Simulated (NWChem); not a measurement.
# SiNHClF2 (SMILES [NH][Si](F)(F)Cl) at 4 levels

Wanted: a comparison of 4 runs (UHF/STO-3G, UHF/3-21G, UB3LYP/6-31G*) of SiNHClF2. 

Program for the calculation: NWChem 7.3.0.

### 1 The system as given

The species is SiNHClF2 (6 atoms), meant as a doublet with charge 0. As SMILES, `[NH][Si](F)(F)Cl`. Geometry: relaxed at PBE0-D4/def2-TZVP. This is one conformer, not always the lowest.

Bond lengths: N1–Si2 1.722 Å, Si2–F3 1.578 Å, Si2–F4 1.571 Å, Si2–Cl5 2.018 Å, N1–H6 1.021 Å. Angles: N1–Si2–F3 113.2°, N1–Si2–F4 109.0°, N1–Si2–Cl5 108.9°, F3–Si2–F4 106.6°, F3–Si2–Cl5 109.8°, F4–Si2–Cl5 109.2°, Si2–N1–H6 114.3°.

### 2 Energy and gradient at UHF/STO-3G (run 1)

Input file mymol.xyz:

```xyz
6
ClF2HNSi hf
N      0.109700     0.566300     1.248600
Si     0.180200    -0.228500    -0.277000
F     -0.800000    -1.460700    -0.382700
F      1.631800    -0.788700    -0.495900
Cl    -0.242400     1.107700    -1.728900
H     -0.837300     0.739800     1.589700
```

Input file run.py:

```python
from ase.io import read
from ase.calculators.nwchem import NWChem

molecule = read('mymol.xyz')

calc = NWChem(
    label='mymol',
    theory='scf',
    memory='2200 mb',
    basis='STO-3G',
    basispar='spherical bse',
    scf={'nopen': '1', 'uhf': None, 'thresh': '1e-08', 'maxiter': '80'},
)
molecule.calc = calc

forces = molecule.get_forces()
e = molecule.get_potential_energy()
print(f"E = {e:.6f} eV")
print("forces (eV/A):")
for s, f in zip(molecule.symbols, forces):
    print(f"{s:2s} {f[0]:10.5f} {f[1]:10.5f} {f[2]:10.5f}")
```

On the command line:

```console
$ export ASE_NWCHEM_COMMAND="nwchem PREFIX.nwi > PREFIX.nwo"
$ python run.py
```

Output:

```text
E = -26957.149045 eV
forces (eV/A):
N     1.34181    0.54029    1.18276
Si    0.10542   -1.05616    0.02689
F    -0.49365   -0.48419   -0.04067
F     0.77812   -0.27017   -0.14470
Cl   -0.40402    1.11221   -1.26313
H    -1.32761    0.15802    0.23886
```

The calculator wrote mymol.nwi:

```
title "mymol"

permanent_dir mymol

scratch_dir mymol

start mymol

geometry units angstrom nocenter noautosym noautoz
  N  1.0970000000000001e-01 5.6630000000000003e-01 1.2485999999999999e+00
  Si 1.8020000000000000e-01 -2.2850000000000001e-01 -2.7700000000000002e-01
  F  -8.0000000000000004e-01 -1.4607000000000001e+00 -3.8269999999999998e-01
  F  1.6317999999999999e+00 -7.8869999999999996e-01 -4.9590000000000001e-01
  Cl -2.4240000000000000e-01 1.1076999999999999e+00 -1.7289000000000001e+00
  H  -8.3730000000000004e-01 7.3980000000000001e-01 1.5896999999999999e+00
end

memory 2200 mb

basis spherical bse noprint
   * library STO-3G
end

scf
  nopen 1
  uhf
  thresh 1e-08
  maxiter 80
end

task scf gradient
```

mymol.nwo:

```text
Northwest Computational Chemistry Package (NWChem) 7.3.0
             --------------------------------------------------------

           Job information
           ---------------

    nwchem branch   = 7.3.0
    use scalapack   = T
    input           = mymol.nwi
    prefix          = mymol.
    data base       = mymol/mymol.db
    status          = startup
    nproc           =        1

           Memory information
           ------------------

[... 5 lines left out ...]
    hardfail = no
[... 126 lines left out ...]
 1-e energy   =   -1994.050314
[... 9 lines left out ...]
 Convergence threshold     :          1.000E-08
[... 16 lines left out ...]
      One electron energy =  -1990.401916169621
[... 9 lines left out ...]
          Final alpha eigenvalues
[... 237 lines left out ...]
                     UHF Final Beta Molecular Orbital Analysis
[... 239 lines left out ...]
                 ----------------------------------------
                 |  Time  |  1-e(secs)   |  2-e(secs)   |
                 ----------------------------------------
                 |  CPU   |       0.00   |       0.61   |
                 ----------------------------------------
                 |  WALL  |       0.00   |       0.61   |
                 ----------------------------------------

 Task  times  cpu:        3.1s     wall:        3.1s
 Total times  cpu:        3.1s     wall:        3.1s
```

It took 4.5 s on 1 thread of Intel Xeon 6975P-C (Granite Rapids), shared host; peak memory 0.098 GiB.

### 3 Energy and gradient at UHF/3-21G (run 2)

Input file nw.nw:

```
start nw
memory 2200 mb
geometry noautosym nocenter noautoz
  N        0.109700       0.566300       1.248600
  Si       0.180200      -0.228500      -0.277000
  F       -0.800000      -1.460700      -0.382700
  F        1.631800      -0.788700      -0.495900
  Cl      -0.242400       1.107700      -1.728900
  H       -0.837300       0.739800       1.589700
end
basis spherical bse
  * library 3-21G
end
scf
  nopen 1
  uhf
  thresh 1e-08
  maxiter 80
end
task scf gradient
```

On the command line:

```console
$ nwchem nw.nw > nw.out
```

Output:

```text
[...]
  functions       =    55
[...]
  wavefunction    = UHF
[...]
         Total SCF energy =   -997.369876260880
      One electron energy =  -1993.234496916243
      Two electron energy =    689.105828684651
 Nuclear repulsion energy =    306.758791970712
                       Sz =      0.5000
                 Sz(Sz+1) =      0.7500
                      S^2 =      0.7558
[...]
                         UHF ENERGY GRADIENTS
    atom               coordinates                        gradient
                 x          y          z           x          y          z
   1 N       0.207303   1.070152   2.359512    0.015632  -0.009266  -0.018396
   2 Si      0.340529  -0.431802  -0.523454   -0.011679   0.008636  -0.008834
   3 F      -1.511781  -2.760323  -0.723198    0.015975   0.020147   0.000794
   4 F       3.083655  -1.490427  -0.937115   -0.026000   0.013344   0.005421
   5 Cl     -0.458070   2.093249  -3.267147    0.010224  -0.028183   0.030677
   6 H      -1.582268   1.398019   3.004097   -0.004152  -0.004679  -0.009663
[...]
```

Wall time 4.5 s (1 thread of Intel Xeon 6975P-C (Granite Rapids), shared host); peak memory 0.096 GiB.

### 4 Energy and gradient at UB3LYP/6-31G(d) (spherical functions) (run 3)

Input file a.nw:

```
echo
start a
title "ClF2HNSi"
memory 2200 mb
charge 0

geometry units au noautosym nocenter noautoz
 N   0.20730296  1.07015190  2.35951204
 Si  0.34052865 -0.43180242 -0.52345414
 F  -1.51178090 -2.76032295 -0.72319819
 F   3.08365509 -1.49042699 -0.93711519
 Cl -0.45806961  2.09324963 -3.26714750
 H  -1.58226768  1.39801939  3.00409762
end

basis spherical bse
 * library 6-31G*
end

dft
 xc b3lyp
 mult 2
 grid xfine
 convergence energy 1e-08
 iterations 100
 mulliken
 print medium
end

task dft gradient
```

On the command line:

```console
$ nwchem a.nw > a.out
```

Output:

```text
[...]
          Wavefunction type:  spin polarized.
          No. of atoms     :     6
          No. of electrons :    57
[...]
          Charge           :     0
          Spin multiplicity:     2
[...]
          AO basis - number of functions:    80
[...]
              XC Information
              --------------
                         B3LYP Method XC Potential
                     Hartree-Fock (Exact) Exchange  0.200
                        Slater Exchange Functional  0.800 local
                    Becke 1988 Exchange Functional  0.720 non-local
              Lee-Yang-Parr Correlation Functional  0.810
                  VWN I RPA Correlation Functional  0.190 local
[...]
 d= 0,ls=0.0,diis     1  -1004.7459693866 -1.31D+03  8.22D-03  2.22D-01     2.8
[...]
 d= 0,ls=0.0,diis    14  -1004.8409816256 -1.36D-09  8.79D-08  5.31D-11    37.6
[...]
         Total DFT energy =    -1004.840981625565
      One electron energy =    -2001.061207614950
           Coulomb energy =      767.070054835518
    Exchange-Corr. energy =      -77.608598726787
 Nuclear repulsion energy =      306.758769880654
[...]
      <S2> =      0.7527 (Exact =     0.7500)
[...]
  wavefunction    = open shell
                         DFT ENERGY GRADIENTS
    atom               coordinates                        gradient
                 x          y          z           x          y          z
   1 N       0.207303   1.070152   2.359512   -0.002398  -0.003563  -0.005192
   2 Si      0.340529  -0.431802  -0.523454    0.000666  -0.004690  -0.003484
   3 F      -1.511781  -2.760323  -0.723198    0.010199   0.011549   0.001112
   4 F       3.083655  -1.490427  -0.937115   -0.014499   0.005056   0.002268
   5 Cl     -0.458070   2.093250  -3.267148    0.002418  -0.007381   0.007550
   6 H      -1.582268   1.398019   3.004098    0.003613  -0.000972  -0.002253
[...]
```

It took 46 s on 1 thread of Intel Xeon 6975P-C (Granite Rapids), shared host; peak memory 0.13 GiB.

### 5 Energy and forces at UB3LYP/6-31G(d) (Cartesian functions) (run 4)

Input file nw.nw:

```
start nw
title "ClF2HNSi"
memory stack 880 mb heap 220 mb global 1100 mb
charge 0
geometry units angstroms noautosym nocenter noautoz
  N      0.109700     0.566300     1.248600
  Si     0.180200    -0.228500    -0.277000
  F     -0.800000    -1.460700    -0.382700
  F      1.631800    -0.788700    -0.495900
  Cl    -0.242400     1.107700    -1.728900
  H     -0.837300     0.739800     1.589700
end
basis
  * library 6-31G*
end
dft
  xc b3lyp
  mult 2
  grid xfine
  convergence energy 1e-08
  iterations 100
  mulliken
end
task dft gradient
```

On the command line:

```console
$ nwchem nw.nw > nw.out
```

Output:

```text
[...]
          Wavefunction type:  spin polarized.
          No. of atoms     :     6
          No. of electrons :    57
[...]
          Charge           :     0
          Spin multiplicity:     2
[...]
          AO basis - number of functions:    85
[...]
              XC Information
              --------------
                         B3LYP Method XC Potential
                     Hartree-Fock (Exact) Exchange  0.200
                        Slater Exchange Functional  0.800 local
                    Becke 1988 Exchange Functional  0.720 non-local
              Lee-Yang-Parr Correlation Functional  0.810
                  VWN I RPA Correlation Functional  0.190 local
[...]
 d= 0,ls=0.0,diis     1  -1004.7527032424 -1.31D+03  9.35D-03  2.65D-01     3.3
[...]
 d= 0,ls=0.0,diis    14  -1004.8502449773 -1.36D-09  9.45D-08  6.53D-11    42.2
[...]
         Total DFT energy =    -1004.850244977297
      One electron energy =    -2000.954418424764
           Coulomb energy =      766.904595295669
    Exchange-Corr. energy =      -77.559213818914
 Nuclear repulsion energy =      306.758791970712
[...]
      <S2> =      0.7528 (Exact =     0.7500)
[...]
  wavefunction    = open shell
                         DFT ENERGY GRADIENTS
    atom               coordinates                        gradient
                 x          y          z           x          y          z
   1 N       0.207303   1.070152   2.359512   -0.002670  -0.003548  -0.005022
   2 Si      0.340529  -0.431802  -0.523454    0.000217  -0.003107  -0.003565
   3 F      -1.511781  -2.760323  -0.723198    0.009541   0.010566   0.001063
   4 F       3.083655  -1.490427  -0.937115   -0.013338   0.004505   0.002093
   5 Cl     -0.458070   2.093249  -3.267147    0.002454  -0.007478   0.007624
   6 H      -1.582268   1.398019   3.004097    0.003796  -0.000939  -0.002194
[...]
```

Wall time 51 s (1 thread of Intel Xeon 6975P-C (Granite Rapids), shared host); peak memory 0.13 GiB.

### 6 All runs side by side

| run | level | iteration cap | module | energy (Eh) | dipole moment (D) | HOMO energy (eV) | LUMO energy (eV) | wall time |
| --- | --- | --- | --- | --- | --- | --- | --- | --- |
| 1 | UHF/STO-3G | 80 | scf | -990.656963 | 2.11 | -9.53 | 6.31 | 4.5 s |
| 2 | UHF/3-21G | 80 | scf | -997.369876 | 2.54 | -12.62 | 1.10 | 4.5 s |
| 3 | UB3LYP/6-31G* (spherical functions) | 100 | dft | -1004.840982 | 1.83 | -8.56 | -4.63 | 46 s |
| 4 | UB3LYP/6-31G* (Cartesian functions) | 100 | dft | -1004.850245 | 1.83 | -8.57 | -4.64 | 51 s |

### 7 Summary of results

```
                                 quantity           value
                      run 4: total energy  -1004.85024 Eh
                     run 4: dipole moment          1.83 D
run 4: HOMO energy (highest over α and β)        -8.57 eV
 run 4: LUMO energy (lowest over α and β)        -4.64 eV
                              run 4: ⟨S²⟩           0.753
          run 4: largest force on an atom      0.734 eV/Å
```

In words: The dipole moment (its size) runs from 1.83 D (UB3LYP/6-31G*) to 2.54 D (UHF/3-21G). The two ends differ in method and basis. In run 1 the basis is minimal, so the values are rough. All runs together took 1.8 min, the longest 51 s.
